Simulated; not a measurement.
# LaTiO3 (Pm-3m): melt, quench and glass, part 2 of 4

What does a liquid and a glass of the formula of LaTiO3 (Pm-3m) look like? Random packing, a short run at 3300 K, a quench and a relaxation.

DFT PBE, scalar-relativistic, plane waves, PAW. Earlier steps stand in the parts before.

## 7. Positions and forces

Positions (Å) and forces (eV/Å):

```xyz
15
Lattice="6.093 0.000 0.000 0.000 6.093 0.000 0.000 0.000 6.093" Properties=species:S:1:pos:R:3:forces:R:3 pbc="T T T" time_fs=68.0 T=3701 dE=4.5654
La    1.833    3.393    4.865   -0.575   -1.723   -0.663
La    1.540    6.727    5.921   -1.796    0.262    0.656
La    4.483    0.121    5.609    1.837    0.340   -0.019
O     1.219    3.152    1.676   -1.437    0.272   -0.063
O     1.839    5.146    3.703    1.376    1.221   -2.681
O     0.666    1.371    4.026   -1.124    1.012    1.186
O     6.228    4.786    5.986   -0.398    0.008   -1.032
O     5.601    0.372    1.734   -0.009   -0.171    0.019
O     3.347    1.551    1.654    0.151   -1.357   -0.217
O     4.141    1.963    4.436   -1.864    1.432    1.993
O     4.568    4.226    2.691    0.121   -2.080    0.734
O     2.743    4.923   -0.074    2.471    0.811    2.404
Ti    0.045    4.460    1.708    2.310    0.407    0.393
Ti    3.302    5.508    2.502   -2.971    1.773    0.245
Ti    4.752    1.958    2.820    1.908   -2.207   -2.956
15
Lattice="6.093 0.000 0.000 0.000 6.093 0.000 0.000 0.000 6.093" Properties=species:S:1:pos:R:3:forces:R:3 pbc="T T T" time_fs=138.0 T=2880 dE=5.1218
La    2.087    3.382    4.533    0.911   -1.063    0.772
La    1.532    6.259    5.719    3.350    1.091    0.698
La    4.624    0.402    5.241   -1.842   -2.024    1.706
O     0.930    2.804    2.372   -0.897    2.243    0.707
O     1.268    5.604    3.098   -0.828   -0.785    2.166
O     0.155    1.499    4.493    0.795    1.335   -1.959
O     6.334    4.662    6.008   -0.566   -1.466    0.947
O     6.304    1.107    0.993   -1.644   -0.684   -0.190
O     3.619    0.908    1.065   -1.110   -0.344    0.641
O     3.796    2.045    3.303   -1.579    0.095    1.639
O     4.554    5.160    3.094   -0.011    0.588   -1.167
O     3.303    4.297    0.095   -1.324    0.733   -1.438
Ti    0.304    4.439    1.987   -1.856   -0.655   -2.385
Ti    2.831    5.799    2.318    4.266    0.411   -1.806
Ti    5.306    1.476    2.573    2.337    0.526   -0.333
15
Lattice="6.093 0.000 0.000 0.000 6.093 0.000 0.000 0.000 6.093" Properties=species:S:1:pos:R:3:forces:R:3 pbc="T T T" time_fs=206.0 T=2203 dE=4.1036
La    1.959    3.294    4.812    2.329   -0.938   -0.075
La    1.483    6.248    5.701    1.669    1.647    0.492
La    4.636    0.348    5.154   -1.179   -1.422    2.536
O     0.641    3.223    2.609    4.218   -2.503    2.408
O     1.962    5.340    3.169   -6.612   -2.694    5.335
O     0.336    1.530    4.294   -0.465    0.265   -0.053
O     6.501    4.401    5.884   -2.296   -0.525    1.582
O     5.841    0.905    1.259   -0.107   -0.376   -0.266
O     3.037    1.278    0.701   -0.287    0.045   -0.158
O     3.837    1.857    3.645   -2.731    0.275    0.224
O     4.452    5.335    2.945    3.078   -1.611    0.064
O     3.239    4.536    0.232   -0.254    1.323   -0.840
Ti    0.047    4.545    1.883   -3.096    6.078   -3.512
Ti    3.012    6.065    2.244    5.204    3.036   -5.420
Ti    5.368    2.041    2.720    0.530   -2.600   -2.317
15
Lattice="6.093 0.000 0.000 0.000 6.093 0.000 0.000 0.000 6.093" Properties=species:S:1:pos:R:3:forces:R:3 pbc="T T T" time_fs=274.0 T=3212 dE=5.0424
La    2.346    3.353    4.667    0.233    0.370    0.186
La    1.424    6.339    5.752   -2.403   -1.927   -3.008
La    4.516    0.283    5.122    0.405   -2.389    1.017
O     0.541    3.349    2.184    0.494   -3.765    1.631
O     1.871    5.128    3.531    0.683    2.241   -0.690
O     0.338    1.445    4.019   -1.635    0.837    0.235
O     6.397    4.492    6.202   -1.048    0.596   -1.056
O     5.533    0.478    1.634   -1.261    3.692   -0.800
O     2.620    1.527    0.596    3.164    0.839    2.821
O     3.377    1.513    3.536    0.096    0.025   -0.677
O     4.569    4.550    3.601   -0.056    0.245   -1.106
O     3.332    4.535    0.503   -0.171    2.475   -0.179
Ti   -0.301    4.801    1.854    0.038   -1.278   -0.057
Ti    2.914    6.244    2.163    0.197   -1.492    0.435
Ti    5.275    2.088    2.650    1.264   -0.471    1.247
15
Lattice="6.093 0.000 0.000 0.000 6.093 0.000 0.000 0.000 6.093" Properties=species:S:1:pos:R:3:forces:R:3 pbc="T T T" time_fs=342.0 T=3437 dE=6.9062
La    2.259    3.385    4.349   -1.472    1.584    1.082
La    1.689    6.556    5.731   -2.670   -0.078   -2.183
La    4.708    0.112    5.131   -0.738   -3.908   -0.429
O     0.253    3.165    2.150    1.319   -2.769    0.684
O     2.465    5.471    3.934    0.436    1.425   -1.705
O    -0.332    1.785    4.379    1.463    0.429   -0.382
O     6.554    4.582    6.104   -0.241    1.215   -1.005
O     4.768    0.134    2.160    1.508    2.672   -0.788
O     2.454    1.867    1.192    0.316   -1.097   -2.384
O     3.224    1.806    3.200   -1.568    0.197    4.230
O     4.991    4.356    3.862   -1.576    0.174   -0.253
O     3.013    4.883    0.692    0.836    2.452    0.375
Ti   -0.431    4.597    1.559   -1.226    0.405    1.178
Ti    2.951    6.414    2.059   -2.376   -4.463    1.508
Ti    4.872    2.021    2.725    5.990    1.761    0.073
15
Lattice="6.093 0.000 0.000 0.000 6.093 0.000 0.000 0.000 6.093" Properties=species:S:1:pos:R:3:forces:R:3 pbc="T T T" time_fs=412.0 T=3285 dE=4.6472
La    1.785    3.690    4.312    3.099    0.331    0.152
La    1.792    6.813    5.340   -2.473    0.357   -2.271
La    4.622    0.040    5.135    0.100   -0.993   -0.268
O    -0.185    3.072    1.465    2.526   -5.034   -2.898
O     1.740    5.454    3.179    0.806    1.766   -1.836
O     0.039    2.501    4.478   -0.100   -2.398    1.116
O     6.579    5.170    5.487   -1.198   -0.602    1.520
O     5.099    0.384    2.191    0.607    3.924    0.286
O     2.843    1.421    0.821    1.407    2.301    2.029
O     3.459    1.678    3.799   -0.555    0.514   -1.179
O     4.416    4.439    3.162   -1.643   -2.142    1.970
O     3.375    4.831    0.425    0.564    1.182   -0.217
Ti   -0.651    4.662    1.721   -0.135    5.341   -1.109
Ti    3.227    6.395    2.138   -0.322   -2.837    1.832
Ti    5.179    2.525    2.995   -2.683   -1.710    0.873
15
Lattice="6.093 0.000 0.000 0.000 6.093 0.000 0.000 0.000 6.093" Properties=species:S:1:pos:R:3:forces:R:3 pbc="T T T" time_fs=480.0 T=3611 dE=5.2913
La    1.560    3.820    4.372    0.463    0.287   -2.013
La    1.528    6.973    5.371   -0.265   -0.574   -0.937
La    4.526    0.318    5.344   -1.944    2.243   -2.617
O     0.042    2.969    2.064    0.975    2.791   -2.563
O     1.343    5.426    2.727   -1.318    0.332   -0.617
O    -0.385    2.289    4.306   -0.399   -1.857    1.099
O     5.564    4.524    5.680    2.634    0.275    0.859
O     4.964    0.490    2.222    1.289    1.133    0.487
O     3.065    1.731    0.994   -0.489   -0.093   -1.794
O     2.812    1.828    3.523    0.089   -0.618    1.925
O     3.580    4.710    3.598    0.772    0.323    1.393
O     3.545    5.090    1.080    0.566   -1.861   -2.873
Ti   -0.428    4.907    1.416    0.693   -0.871    2.657
Ti    3.107    6.379    2.135   -3.250   -1.314    2.870
Ti    4.629    2.461    2.713    0.184   -0.197    2.122
```

## 8. The quench, with velocities drawn anew

Input file input.yaml:

```yaml
crystal:
  lattice:
    - [6.0927346374, 0.0, 0.0]
    - [0.0, 6.0927346374, 0.0]
    - [0.0, 0.0, 6.0927346374]
  atoms:
    - { symbol: La, position: [0.2560821333, 0.6269099784, 0.7176393391] }
    - { symbol: La, position: [0.2508172098, 0.1444116477, 0.881521865] }
    - { symbol: La, position: [0.7428962011, 0.0521804995, 0.8771727065] }
    - { symbol: O, position: [0.0068412773, 0.4872325872, 0.3387586875] }
    - { symbol: O, position: [0.2204715457, 0.8905879414, 0.4475125846] }
    - { symbol: O, position: [0.9368498028, 0.3757378015, 0.7066782109] }
    - { symbol: O, position: [0.9132331332, 0.7425028067, 0.9322438851] }
    - { symbol: O, position: [0.8147906542, 0.0804958578, 0.3647477103] }
    - { symbol: O, position: [0.5030507349, 0.2840576867, 0.163128793] }
    - { symbol: O, position: [0.4614551883, 0.2999767984, 0.5781571441] }
    - { symbol: O, position: [0.587616516, 0.7730213587, 0.5905844096] }
    - { symbol: O, position: [0.5818402768, 0.8354957642, 0.1772560837] }
    - { symbol: Ti, position: [0.9297260618, 0.805382454, 0.2324640466] }
    - { symbol: Ti, position: [0.5099757991, 0.0470392804, 0.3504563347] }
    - { symbol: Ti, position: [0.7597263703, 0.4039220529, 0.4452169298] }
basis:
  ecutwfc: 420
kpoints:
  mp_grid: { grid: [1, 1, 1] }
hamiltonian:
  xc: pbe
scf:
  occupations: { method: gaussian, width: 0.1 }
  convergence: { dr2_threshold: 1.0e-06 }
output:
  forces: true
  stress: true
  eigenvalues: true
md:
  timestep: 2.0
  n_steps: 240
  ensemble: nvt_langevin
  friction: 0.04
  temperature: 3300
  initial_velocities: maxwell_boltzmann
  seed: 153931
  temperature_schedule: [{ n_steps: 240, end_temperature: 300 }]
```

On the command line:

```sh
dft run input.yaml --threads 8 --pin off --max-ram 14336MiB --backend cpu --events-out ev --progress --plain --runs-dir out
```

What it wrote, shortened:

```text
Warning: md: disabling space-group detection — thermal motion breaks the input geometry's symmetry, so no spatial operation reduces the k-mesh or symmetrises the density; time reversal is kept, so that k and −k are solved as one point where they differ and the mesh holds both, and exact [...]
Warning: scf.convergence.dr2_threshold = 1e-6 eV is looser than this run's default, which is 1e-7 eV or tighter. The error in the forces grows as the threshold's square root, so leave the key out unless less accurate forces are enough
Warning: output.stress: scf.convergence.dr2_threshold = 1e-6 eV is looser than the 1.5e-9 eV advised for a printed stress (1e-10 eV for each atom of the cell: 15). What an SCF threshold leaves in a stress goes as its square root, and in the free energy as the threshold itself, and one [...]
Warning: RAYON_NUM_THREADS=8 ignored (pool sized by the plan → 8); use --threads N
[...]
md step     0: t =     0.00 fs  T =  3080.0 K (target 3300.0 K)  F+E_penalty+E_count = -31369.88273807 eV  E_kin = 5.971812 eV  P_inst = 7.4743 GPa  (14 SCF iters)
[...]
md step     8: t =    16.00 fs  T =  4124.0 K (target 3206.2 K)  F+E_penalty+E_count = -31370.02077210 eV  E_kin = 7.996113 eV  P_inst = 11.3836 GPa  (9 SCF iters)
[...]
md step    16: t =    32.00 fs  T =  3856.8 K (target 3106.2 K)  F+E_penalty+E_count = -31370.78461810 eV  E_kin = 7.477917 eV  P_inst = 11.1136 GPa  (10 SCF iters)
[...]
md step    24: t =    48.00 fs  T =  2126.5 K (target 3006.2 K)  F+E_penalty+E_count = -31368.17403059 eV  E_kin = 4.123134 eV  P_inst = 18.2246 GPa  (10 SCF iters)
[...]
md step    30: t =    60.00 fs  T =  3319.4 K (target 2931.2 K)  F+E_penalty+E_count = -31370.66531535 eV  E_kin = 6.435951 eV  P_inst = 16.5074 GPa  (12 SCF iters)
md step    31: t =    62.00 fs  T =  3089.2 K (target 2918.8 K)  F+E_penalty+E_count = -31370.66429504 eV  E_kin = 5.989667 eV  P_inst = 16.5398 GPa  (9 SCF iters)
```

## 9. More of the same log: quench, thermostat set-point from 3300 to 300 K

Output, continued, shortened:

```text
md step    32: t =    64.00 fs  T =  2603.6 K (target 2906.2 K)  F+E_penalty+E_count = -31370.72553979 eV  E_kin = 5.048176 eV  P_inst = 15.9713 GPa  (10 SCF iters)
[...]
md step    61: t =   122.00 fs  T =  1994.9 K (target 2543.8 K)  F+E_penalty+E_count = -31369.73624665 eV  E_kin = 3.867860 eV  P_inst = 16.1903 GPa  (9 SCF iters)
[...]
md step   148: t =   296.00 fs  T =  1452.4 K (target 1456.2 K)  F+E_penalty+E_count = -31370.98086328 eV  E_kin = 2.816126 eV  P_inst = 16.6858 GPa  (8 SCF iters)
md step   149: t =   298.00 fs  T =  1423.2 K (target 1443.8 K)  F+E_penalty+E_count = -31370.84423661 eV  E_kin = 2.759516 eV  P_inst = 17.2358 GPa  (9 SCF iters)
md step   150: t =   300.00 fs  T =  1400.3 K (target 1431.2 K)  F+E_penalty+E_count = -31370.86260498 eV  E_kin = 2.715088 eV  P_inst = 17.6656 GPa  (12 SCF iters)
```

## 10. The output, continued: quench, thermostat set-point from 3300 to 300 K

Output, continued, shortened:

```text
md step   151: t =   302.00 fs  T =  1229.3 K (target 1418.8 K)  F+E_penalty+E_count = -31371.01972132 eV  E_kin = 2.383558 eV  P_inst = 17.5908 GPa  (9 SCF iters)
[...]
md step   173: t =   346.00 fs  T =  1296.3 K (target 1143.8 K)  F+E_penalty+E_count = -31372.73524410 eV  E_kin = 2.513442 eV  P_inst = 8.7425 GPa  (8 SCF iters)
[...]
  atom   7  O     -0.12448199     0.59743207     0.33873161
  atom   8  O     -0.00643234     0.26357146    -0.51758765
[...]
--- Stress (GPa, compression-positive) ---
        5.979806      -1.135206      -0.356729
       -1.135206      12.617162       1.063016
       -0.356728       1.063011      -1.335593
  P = ⅓ Tr σ = 5.7538 GPa (57.538 kbar)
--- Band table (eV) ---
[...]
--- MD trajectory: 240 steps, t = 0.0 → 480.0 fs ---
  final state: T = 555.2 K   F+E_penalty+E_count = -31375.79862649 eV   E_kin = 1.076567 eV
```

Wall time 2.9 min (8 threads of Arm Neoverse V2, shared host); peak memory 0.46 GiB.

## 11. Frames and traces

The trajectory, every 18 steps (energies from step 0); msd is the mean square displacement from the start, the centre of mass held:

| time (fs) | T (K) | potential energy change (meV/atom) | pressure (GPa) | msd Ti (Å²) | msd O (Å²) | msd La (Å²) |
| --- | --- | --- | --- | --- | --- | --- |
| 0.0 | 3080 | 0.0 | 7.5 | 0.000 | 0.000 | 0.000 |
| 36.0 | 3341 | -8.1 | 13.7 | 0.224 | 0.346 | 0.056 |
| 72.0 | 3544 | -57.2 | 15.5 | 0.280 | 0.351 | 0.034 |
| 108.0 | 3073 | -18.8 | 17.9 | 0.361 | 0.398 | 0.036 |
| 144.0 | 1846 | -19.1 | 13.0 | 0.691 | 0.629 | 0.057 |
| 180.0 | 2108 | -63.2 | 16.5 | 0.728 | 0.724 | 0.094 |
| 216.0 | 2760 | -165.5 | 11.1 | 0.959 | 0.773 | 0.194 |
| 252.0 | 1384 | -214.6 | 11.2 | 1.083 | 0.844 | 0.240 |
| 288.0 | 1715 | -136.1 | 13.3 | 1.287 | 0.832 | 0.195 |
| 324.0 | 1393 | -170.2 | 12.0 | 1.102 | 0.998 | 0.206 |
| 360.0 | 1717 | -208.1 | 8.0 | 1.230 | 1.143 | 0.214 |
| 396.0 | 1464 | -277.9 | 10.6 | 1.150 | 1.177 | 0.236 |
| 432.0 | 751 | -292.3 | 10.3 | 1.301 | 1.474 | 0.267 |
| 468.0 | 599 | -364.7 | 6.9 | 1.291 | 1.309 | 0.307 |
| 480.0 | 555 | -394.4 | 6.3 | 1.278 | 1.182 | 0.321 |

time (fs), T (K) and a bar:
```
      0.0       3080 #######################
     20.0       3650 ############################
     42.0       2735 ####################
     62.0       3089 #######################
     84.0       2629 ###################
    104.0       3860 ##############################
    126.0       2030 #############
    146.0       1443 ########
    166.0       1889 ############
    188.0       2561 ##################
    208.0       1953 #############
    230.0       1118 #####
    250.0       1213 ######
    272.0       1369 #######
    292.0       1592 #########
    314.0       1788 ###########
    334.0       1160 #####
    354.0       1262 ######
    376.0       1520 #########
    396.0       1464 ########
    418.0       1298 #######
    438.0        820 ##
    460.0        605 
    480.0        555
```

Pair distribution over the second half of the run:

| r (Å) | g O–O | g La–O | g O–Ti |
| --- | --- | --- | --- |
| 0.68 | 0.00 | 0.00 | 0.00 |
| 0.84 | 0.00 | 0.00 | 0.00 |
| 1.00 | 0.00 | 0.00 | 0.00 |
| 1.16 | 0.00 | 0.00 | 0.00 |
| 1.32 | 0.00 | 0.00 | 0.00 |
| 1.48 | 0.00 | 0.00 | 0.00 |
| 1.64 | 0.00 | 0.00 | 1.36 |
| 1.80 | 0.00 | 0.00 | 4.30 |
| 1.96 | 0.00 | 0.25 | 5.22 |
| 2.12 | 0.00 | 1.51 | 2.72 |
| 2.28 | 0.07 | 2.68 | 0.97 |
| 2.44 | 0.55 | 3.28 | 0.97 |
| 2.60 | 1.97 | 3.03 | 0.50 |
| 2.76 | 1.93 | 1.57 | 0.43 |
| 2.92 | 1.93 | 0.63 | 0.20 |

First peaks of g(r) that rise above 1 (not always the tallest), and, where a minimum follows, the mean number of second-named atoms round a first-named one up to the next minimum:

| pair | peak (Å) | height | minimum (Å) | neighbours |
| --- | --- | --- | --- | --- |
| O–O | 2.68 | 2.1 | - | - |
| La–O | 2.44 | 3.3 | - | - |
| O–Ti | 1.96 | 5.2 | - | - |

## 12. Positions and forces

Positions (Å) and forces (eV/Å):

```xyz
15
Lattice="6.093 0.000 0.000 0.000 6.093 0.000 0.000 0.000 6.093" Properties=species:S:1:pos:R:3:forces:R:3 pbc="T T T" time_fs=68.0 T=2781 dE=-1.0399
La    1.636    4.080    4.473    0.046   -3.355   -1.722
La    1.543    0.928    5.657    0.433    1.331   -0.277
La    4.509    0.374    5.395   -0.418   -0.017    0.789
O    -0.243    3.215    2.161   -0.115   -1.598    0.813
O     1.192    5.366    2.268   -0.699   -0.737    1.381
O     6.033    2.166    4.695   -1.441    0.501   -1.023
O     6.518    5.174    5.814   -2.723   -0.465    1.048
O     5.050    0.612    1.980    0.732   -0.297    1.630
O     3.110    1.196    1.088   -0.984    2.046   -1.038
O     2.719    1.516    3.609    2.102    1.423    1.594
O     3.410    5.109    3.805    1.558   -0.516    0.175
O     3.216    4.787    0.621    1.519   -1.591   -1.679
Ti    5.408    4.823    1.729    2.516    2.959   -2.871
Ti    2.935   -0.341    2.061   -1.553    2.879    2.319
Ti    4.779    2.147    3.149   -0.972   -2.562   -1.140
15
Lattice="6.093 0.000 0.000 0.000 6.093 0.000 0.000 0.000 6.093" Properties=species:S:1:pos:R:3:forces:R:3 pbc="T T T" time_fs=138.0 T=2006 dE=-0.4735
La    1.823    3.947    4.814    0.816    0.532   -0.284
La    1.605    0.910    5.525   -0.552   -0.368   -2.010
La    4.725    0.470    5.614   -1.791    0.899    0.468
O    -0.783    3.303    2.135   -0.731   -1.584    1.349
O     0.984    5.176    3.169    1.059   -2.077    0.361
O     6.162    2.604    4.778   -1.367   -1.856    0.141
O     6.384    5.127    6.141   -0.604    0.315    2.076
O     5.785    0.648    2.769   -1.974    1.937   -1.492
O     2.889    1.378    1.110   -0.136   -0.639    1.161
O     3.016    1.929    4.088   -0.484    1.099    0.657
O     3.655    5.679    3.439   -0.457   -1.302   -0.442
O     2.964    4.586    1.022    1.063    0.062   -1.497
Ti    5.097    4.992    1.954    0.843    2.497    0.182
Ti    2.262   -0.229    2.021    1.810    0.508    2.378
Ti    4.735    1.988    3.370    2.505   -0.023   -3.047
15
Lattice="6.093 0.000 0.000 0.000 6.093 0.000 0.000 0.000 6.093" Properties=species:S:1:pos:R:3:forces:R:3 pbc="T T T" time_fs=206.0 T=1983 dE=-0.7747
La    1.876    3.921    4.931   -0.948    2.606    0.784
La    1.570    0.802    5.261   -1.934   -2.845    0.278
La    4.546    0.354    5.787    0.775    0.788   -0.504
O    -0.879    3.316    2.432    0.181   -0.174    1.020
O     0.739    5.159    3.459   -1.196    1.274   -1.493
O     5.995    2.002    4.329    2.179    0.024    3.632
O     6.376    4.986    6.428   -0.308    0.711    1.922
O     5.582    1.163    1.699   -1.143   -2.940    0.093
O     2.537    1.169    1.283   -0.004   -0.761    0.106
O     2.846    2.235    4.371    3.797   -2.491   -1.609
O     3.267    5.285    3.347    1.211    1.429    0.591
O     3.109    4.448    0.924    0.086    1.641   -0.762
Ti    5.052    4.895    2.045   -0.130    4.166   -1.226
Ti    1.932   -0.455    1.936    0.428   -1.229    0.136
Ti    4.737    1.866    3.203   -2.994   -2.199   -2.968
15
Lattice="6.093 0.000 0.000 0.000 6.093 0.000 0.000 0.000 6.093" Properties=species:S:1:pos:R:3:forces:R:3 pbc="T T T" time_fs=274.0 T=1271 dE=-2.2983
La    1.997    3.844    4.861   -0.532    0.212    1.305
La    1.487    0.672    5.121   -0.100    0.168   -0.932
La    4.672    0.282    5.779   -1.476   -0.849    0.254
O    -0.861    3.273    2.870   -0.249    1.119   -0.460
O     0.635    5.140    3.597   -0.495    0.908   -1.941
O     5.695    1.926    4.778    1.169   -0.293    0.003
O     6.385    4.870    6.858    0.113    0.116   -1.477
O     5.499    0.817    2.017   -0.729   -0.773   -0.666
O     2.685    0.915    0.993   -0.537    0.586    1.081
O     3.098    2.057    4.511    0.720   -1.368   -1.228
O     3.330    5.353    3.429    0.459    0.662    0.067
O     3.321    4.467    0.789   -1.068    0.695   -0.290
Ti    5.114    4.974    2.423    0.188    1.104    0.212
Ti    1.823   -0.622    1.635    2.365   -0.819    2.440
Ti    4.407    1.814    3.017    0.173   -1.468    1.633
15
Lattice="6.093 0.000 0.000 0.000 6.093 0.000 0.000 0.000 6.093" Properties=species:S:1:pos:R:3:forces:R:3 pbc="T T T" time_fs=342.0 T=1158 dE=-2.7241
La    1.792    3.903    4.831   -0.598    1.096    0.297
La    1.629    0.813    5.060    1.527   -3.623    0.009
La    4.741    0.331    5.751   -0.988    0.358   -1.943
O    -1.151    3.580    3.094   -0.093   -2.894    0.234
O     0.601    5.288    3.177    0.919    0.158    1.275
O     6.245    2.108    5.124   -1.243    1.896    0.042
O     6.550    5.176    6.634    1.081   -0.832   -0.352
O     5.344    0.876    1.777   -1.278    1.207    0.660
O     2.735    0.919    1.333   -0.256    0.892   -0.390
O     3.284    2.120    4.463    0.174   -0.269   -0.516
O     3.220    5.432    3.466    0.550    0.112   -0.231
O     3.488    4.519    0.711    0.109    0.091   -0.766
Ti    4.847    5.042    2.209    2.336    1.491    0.646
Ti    2.145   -0.774    1.802   -2.038    1.134    0.374
Ti    4.182    1.969    2.700   -0.202   -0.817    0.660
15
Lattice="6.093 0.000 0.000 0.000 6.093 0.000 0.000 0.000 6.093" Properties=species:S:1:pos:R:3:forces:R:3 pbc="T T T" time_fs=412.0 T=1206 dE=-4.3757
La    1.840    3.931    5.092   -0.467   -2.742    0.208
La    1.812    0.669    5.157   -1.085    0.442    1.569
La    4.826    0.316    5.515    0.938    0.265   -0.163
O    -1.547    3.436    2.642    0.157   -1.478   -0.205
O     0.513    5.465    3.902   -1.572   -0.899   -1.677
O     6.421    2.192    5.530   -0.353    0.306   -0.916
O     6.579    5.001    6.767    0.520    0.882    1.055
O     5.377    0.716    2.160   -0.458    2.672   -0.978
O     2.559    1.345    1.215    1.071   -0.277    2.687
O     3.363    2.063    4.438    0.209    0.670    0.507
O     3.234    5.690    3.501    1.100    0.283   -0.618
O     3.199    4.925    0.646    1.501   -0.037   -0.626
Ti    5.282    5.050    2.350    0.347   -1.957   -0.034
Ti    2.073   -0.459    1.886   -1.233    0.073    0.262
Ti    3.929    1.653    2.708   -0.674    1.797   -1.071
15
Lattice="6.093 0.000 0.000 0.000 6.093 0.000 0.000 0.000 6.093" Properties=species:S:1:pos:R:3:forces:R:3 pbc="T T T" time_fs=480.0 T=555 dE=-5.9159
La    1.929    3.711    5.299   -0.626    0.018   -0.443
La    1.838    0.611    5.220    0.520   -1.812    0.152
La    4.910    0.352    5.509   -0.034   -0.005   -0.762
O    -1.412    3.509    2.464   -0.474   -1.191    0.011
O     0.510    5.255    3.709    0.650    0.119   -0.176
O     6.415    2.091    4.995   -0.354    0.935    0.526
O     6.611    5.043    6.836   -0.124    0.597    0.339
O     5.225    0.913    2.016   -0.006    0.264   -0.518
O     2.510    1.616    1.302   -0.191    0.064    0.033
O     3.425    2.169    4.397   -0.099   -0.151    0.474
O     3.322    5.821    3.395    0.559   -0.250    0.643
O     3.329    5.083    0.731    0.069    0.265   -0.532
Ti    5.300    5.133    2.302   -0.380    1.126   -0.628
Ti    1.984   -0.566    2.013    0.425    0.322    0.429
Ti    3.823    1.922    2.559    0.066   -0.301    0.453
```

[end of part 2 of 4]
